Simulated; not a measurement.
# C: from a guess to a relaxed structure, part 3 of 3

Aim: relax a trial structure of C and see where it ends.

DFT PBE, scalar-relativistic, plane waves, PAW. Earlier steps stand in the parts before.

### 6 Full relaxation

The end of the coarse run is made exact in the group found at a tolerance of 0.06 Å and reduced to its primitive cell.

input.yaml

```yaml
crystal:
  lattice:
    - [0.0, 3.1698182958, 3.4574436629]
    - [1.9247451012, 0.0, 3.4574436629]
    - [1.9247451012, 3.1698182958, 0.0]
  atoms:
    - { symbol: C, position: [0.8805976109, 0.1194023891, 0.8805976109] }
    - { symbol: C, position: [0.1194023891, 0.8805976109, 0.1194023891] }
    - { symbol: C, position: [0.8525900201, 0.8525900201, 0.6474099799] }
    - { symbol: C, position: [0.6474099799, 0.6474099799, 0.8525900201] }
    - { symbol: C, position: [0.1474099799, 0.1474099799, 0.3525900201] }
    - { symbol: C, position: [0.3525900201, 0.3525900201, 0.1474099799] }
basis:
  ecutwfc: 420
kpoints:
  mp_grid: { grid: [12, 12, 12] }
hamiltonian:
  xc: pbe
scf:
  occupations: { method: gaussian, width: 0.1 }
output:
  forces: true
  stress: true
  eigenvalues: true
  write_density: true
  write_potential: true
  elf: true
  volumetric_format: npy
relax:
  adjacent_minimum: "off"
  f_tol: 0.01
  max_steps: 80
  cell: { stress_tol: 0.05 }
```

Command:

```bash
$ dft run input.yaml --threads 1 --pin off --max-ram 2560MiB --backend cpu --events-out ev --progress --plain --runs-dir out
```

Log:

```text
Warning: RAYON_NUM_THREADS=1 ignored (pool sized by the plan → 1); use --threads N
Engine: dft, aarch64-unknown-linux-gnu
Pseudopotentials: kind: paw
Pseudopotential: C, paw, valence charge 4, recommended cutoff 420 eV (normal), C.paw
Functional definition: PBE
  parameter kappa = 0.804
  parameter beta = 0.06672455060314922
  exchange = pbe_x(kappa = kappa, mu = beta*pi^2/3)
  correlation = pbe_c(beta = beta)
Crystal: 6 atoms, lattice volume = 42.188 Å³
Basis set: ecut = 420 eV, 815 PW (Γ), exchange–correlation on 64×54×50 points (8 copies of the dense FFT grid, shifted against one another)
Bands: 18, of which v1, the nominal top of the filled ones, is band 12 counted from 1 (11 counted from 0)
Symmetry: 8 space group operations
Space group: Fmmm (ITA 69), of the structure as read, at distance tolerance 3.5e-5 Å
k-points: 280 of 1728
Non-local potential: C, projectors of the file, l = 0: 2, l = 1: 2, l = 2: 1
PAW form: soft (Blöchl's): semilocal exchange-correlation on the pseudo side does not see the compensation charge
PAW one-centre angular grid: C, 110 points (default); XC on 64 Gauss nodes
Initial density: superposition of atomic densities (neutral atoms: chi_scale 0, normalization atom), corrected by the library's trained network
Initial wavefunctions: pseudopotential atomic-orbital guess
Functional: x = pbe(κ = 0.804, μ = 0.2195149727645171), c = pbe(β = 0.06672455060314922)
SCF iter   1: F=—  HF=-1494.021375 eV  |F-HF|=—  |Δ(HF+E_count)|=         —  Δρ=1.95e-2  dr2=1.26e-1  ethr=1.77e-3  ⟨swp⟩=5.5  Hψ=25764  notcnv=0  defer=37
preconditioner: auto → Kerker (q_TF=auto, 2.483 Å⁻¹)  [metal: Δε(μ)=0.018 eV  Ē_g=14.428 eV  σ=0.100 eV  W_gap=0.10  n_scr=12 (ndim 8)  ℏωp=28.0 eV  f_vac=0.001  D(μ)=1.02/eV (n_scr^D=4)]
SCF iter   2: F=—  HF=-1493.994541 eV  |F-HF|=—  |Δ(HF+E_count)|=   2.68e-2  Δρ=1.02e-2  dr2=3.30e-2  ethr=5.27e-4  ⟨swp⟩=1.0  Hψ=7280  notcnv=0  defer=41
SCF iter   3: F=—  HF=-1493.984518 eV  |F-HF|=—  |Δ(HF+E_count)|=   1.00e-2  Δρ=1.35e-3  dr2=9.00e-4  ethr=1.38e-4  ⟨swp⟩=2.6  Hψ=8090  notcnv=0  defer=41
SCF iter   4: F=—  HF=-1493.984341 eV  |F-HF|=—  |Δ(HF+E_count)|=   1.76e-4  Δρ=3.91e-4  dr2=5.27e-5  ethr=3.75e-6  ⟨swp⟩=2.5  Hψ=8178  notcnv=0  defer=41
SCF iter   5: F=—  HF=-1493.984360 eV  |F-HF|=—  |Δ(HF+E_count)|=   1.84e-5  Δρ=7.15e-5  dr2=2.83e-6  ethr=2.20e-7  ⟨swp⟩=2.3  Hψ=8146  notcnv=0  defer=152
SCF iter   6: F=—  HF=-1493.984362 eV  |F-HF|=—  |Δ(HF+E_count)|=   2.48e-6  Δρ=2.31e-5  dr2=2.30e-7  ethr=1.18e-8  ⟨swp⟩=2.0  Hψ=8002  notcnv=0  defer=154
SCF iter   7: F=-1493.984363 eV  HF=-1493.984363 eV  |F-HF|=1.55e-8  |Δ(HF+E_count)|=   4.20e-7  Δρ=5.02e-6  dr2=1.23e-8  ethr=4.17e-10  ⟨swp⟩=13.8  Hψ=36461  notcnv=0
SCF 1 converged in 7 iterations: F = -1493.984363 eV  dr2 = 1.23e-8
relax step   1: F+E_penalty+E_count = -1493.98436264 eV  Δ(F+E_penalty+E_count) = +0.000e0 eV  max|allowed force component| = 4.178e-2 eV/Å  Δτ_max = 0.0000 Å  P = -0.336 GPa  Ω = 42.188 Å³  (7 SCF iters, dr2 threshold 1.00e-7 eV, accepted)
Crystal: 6 atoms, lattice volume = 42.176 Å³
Initial density: handed on by an earlier stage of this run
Initial wavefunctions: those handed on with the density
iter 1 solved again at ethr=1.46e-7 eV; its pass at ethr=3.10e-3 eV (dr2=3.51e-5 eV) is discarded
SCF iter   1: F=—  HF=-1493.984719 eV  |F-HF|=—  |Δ(HF+E_count)|=         —  Δρ=3.26e-4  dr2=3.58e-5  ethr=1.46e-7  ⟨swp⟩=2.1  Hψ=33606  notcnv=0
preconditioner: auto → Kerker (q_TF=auto, 2.484 Å⁻¹)  [metal: Δε(μ)=0.011 eV  Ē_g=14.438 eV  σ=0.100 eV  W_gap=0.06  n_scr=12 (ndim 8)  ℏωp=28.0 eV  f_vac=0.001  D(μ)=1.00/eV (n_scr^D=4)]
SCF iter   2: F=—  HF=-1493.984710 eV  |F-HF|=—  |Δ(HF+E_count)|=   9.47e-6  Δρ=1.75e-4  dr2=1.04e-5  ethr=1.46e-7  ⟨swp⟩=1.3  Hψ=5809  notcnv=0
SCF iter   3: F=-1493.984706 eV  HF=-1493.984706 eV  |F-HF|=7.59e-8  |Δ(HF+E_count)|=   4.04e-6  Δρ=1.76e-5  dr2=2.16e-7  ethr=2.50e-9  ⟨swp⟩=8.5  Hψ=37612  notcnv=0
SCF 2 converged in 3 iterations: F = -1493.984706 eV  dr2 = 2.16e-7
relax step   2: F+E_penalty+E_count = -1493.98470571 eV  Δ(F+E_penalty+E_count) = -3.431e-4 eV  max|allowed force component| = 1.787e-2 eV/Å  Δτ_max = 0.0003 Å  P = -0.169 GPa  Ω = 42.176 Å³  energy of the carried Pulay correction = +6.057e-5 eV  (3 SCF iters, dr2 threshold 6.00e-7 eV, accepted)
Crystal: 6 atoms, lattice volume = 42.153 Å³
iter 1 solved again at ethr=1.10e-7 eV; its pass at ethr=3.10e-3 eV (dr2=2.65e-5 eV) is discarded
SCF iter   1: F=—  HF=-1493.984914 eV  |F-HF|=—  |Δ(HF+E_count)|=         —  Δρ=2.89e-4  dr2=2.73e-5  ethr=1.10e-7  ⟨swp⟩=2.2  Hψ=34328  notcnv=0
preconditioner: auto → Kerker (q_TF=auto, 2.484 Å⁻¹)  [metal: Δε(μ)=0.008 eV  Ē_g=14.442 eV  σ=0.100 eV  W_gap=0.05  n_scr=12 (ndim 8)  ℏωp=28.0 eV  f_vac=0.001  D(μ)=0.99/eV (n_scr^D=4)]
SCF iter   2: F=—  HF=-1493.984906 eV  |F-HF|=—  |Δ(HF+E_count)|=   7.62e-6  Δρ=1.57e-4  dr2=8.91e-6  ethr=1.10e-7  ⟨swp⟩=1.0  Hψ=5053  notcnv=0
SCF iter   3: F=-1493.984903 eV  HF=-1493.984903 eV  |F-HF|=2.04e-8  |Δ(HF+E_count)|=   3.54e-6  Δρ=2.07e-5  dr2=2.82e-7  ethr=2.50e-9  ⟨swp⟩=8.4  Hψ=37286  notcnv=0
SCF 3 converged in 3 iterations: F = -1493.984903 eV  dr2 = 2.82e-7
relax step   3: F+E_penalty+E_count = -1493.98490282 eV  Δ(F+E_penalty+E_count) = -1.971e-4 eV  max|allowed force component| = 1.091e-2 eV/Å  Δτ_max = 0.0002 Å  P = +0.045 GPa  Ω = 42.153 Å³  energy of the carried Pulay correction = +1.683e-4 eV  (3 SCF iters, dr2 threshold 6.00e-7 eV, accepted)
Crystal: 6 atoms, lattice volume = 42.160 Å³
iter 1 solved again at ethr=3.02e-9 eV; its pass at ethr=3.10e-3 eV (dr2=7.25e-7 eV) is discarded
SCF iter   1: F=—  HF=-1493.984876 eV  |F-HF|=—  |Δ(HF+E_count)|=         —  Δρ=5.46e-5  dr2=7.36e-7  ethr=3.02e-9  ⟨swp⟩=2.5  Hψ=35838  notcnv=0
preconditioner: auto → Kerker (q_TF=auto, 2.484 Å⁻¹)  [metal: Δε(μ)=0.005 eV  Ē_g=14.439 eV  σ=0.100 eV  W_gap=0.03  n_scr=12 (ndim 8)  ℏωp=28.0 eV  f_vac=0.001  D(μ)=1.00/eV (n_scr^D=4)]
SCF iter   2: F=—  HF=-1493.984875 eV  |F-HF|=—  |Δ(HF+E_count)|=   1.06e-6  Δρ=3.08e-5  dr2=2.49e-7  ethr=3.02e-9  ⟨swp⟩=1.0  Hψ=5040  notcnv=0
SCF iter   3: F=-1493.984875 eV  HF=-1493.984875 eV  |F-HF|=6.82e-10  |Δ(HF+E_count)|=   5.05e-8  Δρ=3.47e-6  dr2=5.86e-9  ethr=6.44e-11  ⟨swp⟩=6.3  Hψ=31311  notcnv=0
SCF 4 converged in 3 iterations: F = -1493.984875 eV  dr2 = 5.86e-9
relax step   4: F+E_penalty+E_count = -1493.98487456 eV  Δ(F+E_penalty+E_count) = +2.826e-5 eV  max|allowed force component| = 3.475e-3 eV/Å  Δτ_max = 0.0002 Å  P = +0.010 GPa  Ω = 42.160 Å³  energy of the carried Pulay correction = +1.350e-4 eV  (3 SCF iters, dr2 threshold 1.55e-8 eV, accepted)
Initial wavefunctions: pseudopotential atomic-orbital guess (no wavefunctions were taken with the density)
iter 1 solved again at ethr=1.33e-7 eV; its pass at ethr=3.10e-3 eV (dr2=3.20e-5 eV) is discarded
SCF iter   1: F=—  HF=-1493.984797 eV  |F-HF|=—  |Δ(HF+E_count)|=         —  Δρ=1.14e-5  dr2=1.11e-8  ethr=1.33e-7  ⟨swp⟩=3.3  Hψ=39506  notcnv=0
eigensolver tolerance schedule: the retry pair's looser diagonalisation over-reported the residual by 2869.02 of it (diagonalisation noise at 0.14 of the residual, at the tolerance the schedule requests for it); recorded, not acted on — ethr = c·dr2/N_el stays at c = 1.0e-1
preconditioner: auto → Kerker (q_TF=auto, 2.484 Å⁻¹)  [metal: Δε(μ)=0.005 eV  Ē_g=14.439 eV  σ=0.100 eV  W_gap=0.03  n_scr=12 (ndim 8)  ℏωp=28.0 eV  f_vac=0.001  D(μ)=0.99/eV (n_scr^D=4)]
SCF iter   2: F=—  HF=-1493.984796 eV  |F-HF|=—  |Δ(HF+E_count)|=   7.75e-7  Δρ=6.29e-6  dr2=4.83e-9  ethr=4.64e-11  ⟨swp⟩=2.7  Hψ=8805  notcnv=0
SCF iter   3: F=—  HF=-1493.984796 eV  |F-HF|=—  |Δ(HF+E_count)|=   8.97e-9  Δρ=8.19e-7  dr2=3.60e-10  ethr=2.01e-11  ⟨swp⟩=2.1  Hψ=8168  notcnv=0
SCF iter   4: F=-1493.984796 eV  HF=-1493.984796 eV  |F-HF|=5.05e-11  |Δ(HF+E_count)|=  2.39e-10  Δρ=3.17e-7  dr2=5.10e-11  ethr=1.00e-12  ⟨swp⟩=4.8  Hψ=24956  notcnv=0
SCF 5 converged in 4 iterations: F = -1493.984796 eV  dr2 = 5.10e-11
relax step   5: F+E_penalty+E_count = -1493.98479634 eV  Δ(F+E_penalty+E_count) = +7.822e-5 eV  max|allowed force component| = 3.461e-3 eV/Å  Δτ_max = 0.0000 Å  P = +0.006 GPa  Ω = 42.160 Å³  stress off target by 7.19e-2 GPa  SCF on the basis re-selected at this cell (its energy is not comparable with the rows above)  (4 SCF iters)
basis re-selected at this cell: Δ(F+E_penalty+E_count) = +7.822e-5 eV, ΔP = -0.003 GPa vs the last step (what re-selecting the basis moved, of the pressure what is left beyond the Pulay correction that the steps carried, after the strain that the cell walked since its last selection, with what the two solves' SCF thresholds leave and, on support functions, any second-order correction that the steps lacked; it is no measure of the basis error at this ecutwfc). This SCF's stress stands 7.19e-2 GPa from its target on what of the cell is left free (relax.cell.stress_tol is 5.00e-2 GPa) and its largest allowed force component is 3.46e-3 eV/Å (relax.f_tol is 1.00e-2 eV/Å): not within both, so this SCF does not close the relaxation
Crystal: 6 atoms, lattice volume = 42.162 Å³
iter 1 solved again at ethr=1.69e-9 eV; its pass at ethr=3.10e-3 eV (dr2=4.05e-7 eV) is discarded
SCF iter   1: F=—  HF=-1493.984784 eV  |F-HF|=—  |Δ(HF+E_count)|=         —  Δρ=3.62e-5  dr2=4.24e-7  ethr=1.69e-9  ⟨swp⟩=2.6  Hψ=35930  notcnv=0
preconditioner: auto → Kerker (q_TF=auto, 2.484 Å⁻¹)  [metal: Δε(μ)=0.003 eV  Ē_g=14.439 eV  σ=0.100 eV  W_gap=0.02  n_scr=12 (ndim 8)  ℏωp=28.0 eV  f_vac=0.001  D(μ)=0.99/eV (n_scr^D=4)]
SCF iter   2: F=—  HF=-1493.984783 eV  |F-HF|=—  |Δ(HF+E_count)|=   1.03e-6  Δρ=2.02e-5  dr2=1.17e-7  ethr=1.69e-9  ⟨swp⟩=1.9  Hψ=6740  notcnv=0
SCF iter   3: F=-1493.984783 eV  HF=-1493.984783 eV  |F-HF|=1.21e-10  |Δ(HF+E_count)|=   3.17e-8  Δρ=1.92e-6  dr2=1.54e-9  ethr=5.38e-11  ⟨swp⟩=6.3  Hψ=30629  notcnv=0
SCF 6 converged in 3 iterations: F = -1493.984783 eV  dr2 = 1.54e-9
relax step   6: F+E_penalty+E_count = -1493.98478271 eV  Δ(F+E_penalty+E_count) = +1.364e-5 eV  max|allowed force component| = 1.516e-3 eV/Å  Δτ_max = 0.0000 Å  P = +0.002 GPa  Ω = 42.162 Å³  energy of the carried Pulay correction = -1.608e-5 eV  (3 SCF iters, dr2 threshold 1.29e-8 eV, accepted)
iter 1 solved again at ethr=1.34e-7 eV; its pass at ethr=3.10e-3 eV (dr2=3.22e-5 eV) is discarded
SCF iter   1: F=—  HF=-1493.984803 eV  |F-HF|=—  |Δ(HF+E_count)|=         —  Δρ=2.37e-6  dr2=1.75e-9  ethr=1.34e-7  ⟨swp⟩=3.3  Hψ=39507  notcnv=0
eigensolver tolerance schedule: the retry pair's looser diagonalisation over-reported the residual by 18387.17 of it (diagonalisation noise at 3.87 of the residual, at the tolerance the schedule requests for it); recorded, not acted on — ethr = c·dr2/N_el stays at c = 1.0e-1
SCF iter   2: F=—  HF=-1493.984801 eV  |F-HF|=—  |Δ(HF+E_count)|=   1.64e-6  Δρ=1.44e-6  dr2=6.82e-10  ethr=7.29e-12  ⟨swp⟩=3.2  Hψ=10317  notcnv=0
SCF iter   3: F=-1493.984801 eV  HF=-1493.984801 eV  |F-HF|=1.77e-11  |Δ(HF+E_count)|=  3.94e-10  Δρ=3.17e-7  dr2=4.39e-11  ethr=1.00e-12  ⟨swp⟩=5.4  Hψ=27454  notcnv=0
SCF 7 converged in 3 iterations: F = -1493.984801 eV  dr2 = 4.39e-11
relax step   7: F+E_penalty+E_count = -1493.98480132 eV  Δ(F+E_penalty+E_count) = -1.861e-5 eV  max|allowed force component| = 1.526e-3 eV/Å  Δτ_max = 0.0000 Å  P = +0.003 GPa  Ω = 42.162 Å³  stress off target by 3.82e-3 GPa  SCF on the basis re-selected at this cell (its energy is not comparable with the rows above)  (3 SCF iters)
basis re-selected at this cell: Δ(F+E_penalty+E_count) = -1.861e-5 eV, ΔP = +0.000 GPa vs the last step (what re-selecting the basis moved, of the pressure what is left beyond the Pulay correction that the steps carried, after the strain that the cell walked since its last selection, with what the two solves' SCF thresholds leave and, on support functions, any second-order correction that the steps lacked; it is no measure of the basis error at this ecutwfc). This SCF's stress stands 3.82e-3 GPa from its target on what of the cell is left free (relax.cell.stress_tol is 5.00e-2 GPa) and its largest allowed force component is 1.53e-3 eV/Å (relax.f_tol is 1.00e-2 eV/Å): within both
SCF converged after 3 iterations
Free energy (F): -1493.984801 eV
Harris-Foulkes:  -1493.984801 eV  (|F-HF|=1.77e-11)
Internal energy: -1493.979836 eV  (E = F + TS)
E sigma→0 (E₀):  -1493.982319 eV
Entropy (-TS):   -0.004965 eV (-0.828 meV/atom)
Fermi energy:    11.133126 eV
--- Per-component energies (eV) ---
  E_band       = 28.844019
  E_kinetic    = 536.408870
  E_local      = -606.171728  (includes V_loc(G=0)·N_el)
  E_nonlocal   = 160.615463
  E_hartree    = 165.448317
  E_xc         = -286.927984
  E_vxc        = -355.731329  (∫ρ·V_xc dr)
  E_paw        = -593.119027  (= ΣΔE_a)
  E_vpaw       = -37.174069  (= ΣTr[D̂ρ^β])
  E_aug_tail   = 0.000048  (compensation charges beyond the density's cutoff)
  E_ewald      = -870.233795
  E_smearing   = -0.004965  (= −TS)
  E_closure    = 0.000000  (closes the sum)
  Σ components = -1493.984801   (vs F -1493.984801, Δ=0.00e0)
--- Forces (eV/Å), atoms counted from 1 ---
  atom   1  C      0.00000000    -0.00104952     0.00000000
  atom   2  C      0.00000000     0.00104952    -0.00000000
  atom   3  C     -0.00000000     0.00000000     0.00152640
  atom   4  C      0.00000000     0.00000000    -0.00152640
  atom   5  C     -0.00000000    -0.00000000    -0.00152640
  atom   6  C      0.00000000    -0.00000000     0.00152640
  max |Σ_I F_I| component: 5.55e-17 eV/Å
--- Stress (GPa, compression-positive) ---
        0.001075       0.000000       0.000000
        0.000000       0.003822       0.000000
        0.000000       0.000000       0.002823
  P = ⅓ Tr σ = 0.0026 GPa (0.026 kbar)
--- Band table (eV; the first three rows and the last of 280) ---
  k-point 0: bands = ["-11.1104", "-2.7986", "-2.0105", "-0.9971", "-0.5298", "-0.2873", "0.2269", "0.5649", "4.6309", "5.0232", "8.7514", "9.5751", "12.8327", "13.3415", "15.7998", "16.0672", "17.3682", "20.8202"]
  k-point 1: bands = ["-11.0301", "-3.0251", "-2.5576", "-1.1131", "-0.7287", "-0.1571", "0.6353", "1.1750", "4.6378", "5.2151", "8.5839", "9.5045", "12.7176", "13.6779", "15.7444", "16.0605", "17.3801", "20.4547"]
  k-point 2: bands = ["-10.7902", "-3.8506", "-3.1767", "-1.9017", "-0.3263", "0.2516", "1.0486", "2.3156", "4.6830", "5.7683", "8.2380", "9.3579", "12.3996", "14.4631", "14.9185", "16.7454", "17.4835", "19.6787"]
  k-point 279: bands = ["-9.5123", "-7.7900", "-3.2502", "-2.1258", "0.3610", "2.4812", "2.8947", "3.4472", "4.8275", "5.7425", "7.7164", "9.9232", "14.2205", "14.3799", "14.5479", "14.6638", "14.9549", "17.2816"]
--- Relaxed structure (5 steps of the walk, 5 accepted, 2 SCFs on fresh bases) ---
  F+E_penalty+E_count = -1493.98480132 eV   max|allowed force component| = 1.526e-3 eV/Å   (the final SCF, on the basis selected at the relaxed cell)
  cell:  # Å, volume = 42.1621 Å³
    - [-7.691388265349358e-33, 3.1687025603240415, 3.4512979198605973]
    - [1.9276518918499637, -4.5459769925321096e-33, 3.4512979198605973]
    - [1.9276518918499637, 3.1687025603240415, -5.424704821642554e-33]
  atoms:
    - { symbol: C, position: [0.8805828563054316, 0.11941714369456807, 0.8805828563054321] }
    - { symbol: C, position: [0.11941714369456807, 0.8805828563054316, 0.1194171436945684] }
    - { symbol: C, position: [0.8526011270999074, 0.8526011270999074, 0.6473988729000926] }
    - { symbol: C, position: [0.6473988729000922, 0.6473988729000922, 0.8526011270999078] }
    - { symbol: C, position: [0.14739887290009226, 0.14739887290009232, 0.3526011270999077] }
    - { symbol: C, position: [0.35260112709990754, 0.35260112709990765, 0.1473988729000924] }
```

Run time: 63 s. Hardware: 1 thread of Arm Neoverse V2, shared host; peak memory 0.45 GiB.

The steps of the relaxation:

```
step  E - E(step 1) (eV/cell)  largest force component (eV/Å)  pressure (GPa)  volume (Å³)
   1                   0.0000                          0.0418           -0.34        42.19
   2                  -0.0003                          0.0179           -0.17        42.18
   3                  -0.0005                          0.0109            0.05        42.15
   4                  -0.0005                          0.0035            0.01        42.16
   5                  -0.0004                          0.0035            0.01        42.16
   6                  -0.0004                          0.0015            0.00        42.16
   7                  -0.0004                          0.0015            0.00        42.16
```

Step 1 is the start. Steps 5, 7 each repeat the geometry before them on a plane-wave basis chosen anew, so the energy can jump there without any move.

Lengths and angles in the start's conventional setting:

|  | before | after | change |
| --- | --- | --- | --- |
| a (Å) | 3.849 | 3.855 | +0.2 % |
| b (Å) | 6.340 | 6.337 | 0.0 % |
| c (Å) | 6.915 | 6.903 | -0.2 % |
| volume (Å³/atom) | 7.03 | 7.03 | -0.1 % |
| shortest distance (Å) | 1.419 | 1.416 | -0.2 % |
| space group (0.01 Å) | Fmmm | Fmmm | same |

The run keeps the 8 symmetry operations of the start, so it could not have lowered the symmetry.

The maps below are laid out on this run's own conventional cell (a, b, c = 3.855, 6.337, 6.903 Å).

Density in a lattice plane of the grid's cell (edges 3.86 and 6.90 Å, at 0.250 of the third edge), which holds C.

Ten even steps from '0' (0.39 e/Å³) to '9' (1.89 e/Å³):
```
11233211123321
23577532357753
13688631368863
02599520259952
01599510159951
02599520259952
13688631368863
23577532357753
11233211123321
01111110111111
11233211123321
23577532357753
13688631368863
02599520259952
01599510159951
02599520259952
13688631368863
23577532357753
11233211123321
01111110111111
```
Columns run along the first of these edges and rows up along the second, over one cell in 14 and 20 even steps from the bottom left corner. Atoms in the plane (fractional): C at (0.25, 0.85), C at (0.75, 0.35), C at (0.25, 0.65), C at (0.75, 0.15), C at (0.25, 0.15), C at (0.75, 0.65), C at (0.25, 0.35), C at (0.75, 0.85).

ELF in the same plane.

Ten even steps from ' ' (0.08) to '@' (0.90):
```
====++++++++======++++++++==
++****----****++****----****
==++--    --++==++--    ==++
::==********==::==********==
..==%%@@@@%%==..==%%@@@@%%==
::==********==::==********==
==++==    --++==++--    --++
++****----****++****----****
====++++++++======++++++++==
::::::::::::::::::::::::::::
====++++++++======++++++++==
++****----****++****----****
==++--    ==++==++--    --++
::==********==::==********==
..==%%@@@@%%==..==%%@@@@%%==
::==********==::==********==
==++--    --++==++==    --++
++****----****++****----****
====++++++++======++++++++==
::::::::::::::::::::::::::::
```
Columns run along the first of these edges and rows up along the second, over one cell in 14 and 20 even steps from the bottom left corner. Atoms in the plane (fractional): C at (0.25, 0.85), C at (0.75, 0.35), C at (0.25, 0.65), C at (0.75, 0.15), C at (0.25, 0.15), C at (0.75, 0.65), C at (0.25, 0.35), C at (0.75, 0.85).

Both are smooth fields of the valence electrons: close to the nuclei they are not physical.

The highest ELF values outside the cores: 0.95 on the C–C line, 0.8 Å from C.

### 7 Outcome

This closing draws on all 3 parts. Changes of volume or cell count from the first structure of part 1.

```
                              quantity                                                                      value
symmetry at the end (tolerance 0.05 Å)                                                  space group Fmmm (No. 69)
                     conventional cell  a = 3.855 Å, b = 6.337 Å, c = 6.903 Å, α = 90.00°, β = 90.00°, γ = 90.00°
                                volume                                                               7.03 Å³/atom
        energy over the standard state                                                              +1.95 eV/atom
                       gap on the mesh                                                               none (metal)
```

**Reading.** The space group Fmmm (No. 69) is kept, and the volume per atom grows by 14.7 % from the first guess. It lies above the element's standard state, so it is metastable at best. No finished test with a distortion of lower symmetry is shown, so the end may be a saddle point. Other magnetic orders were not searched.
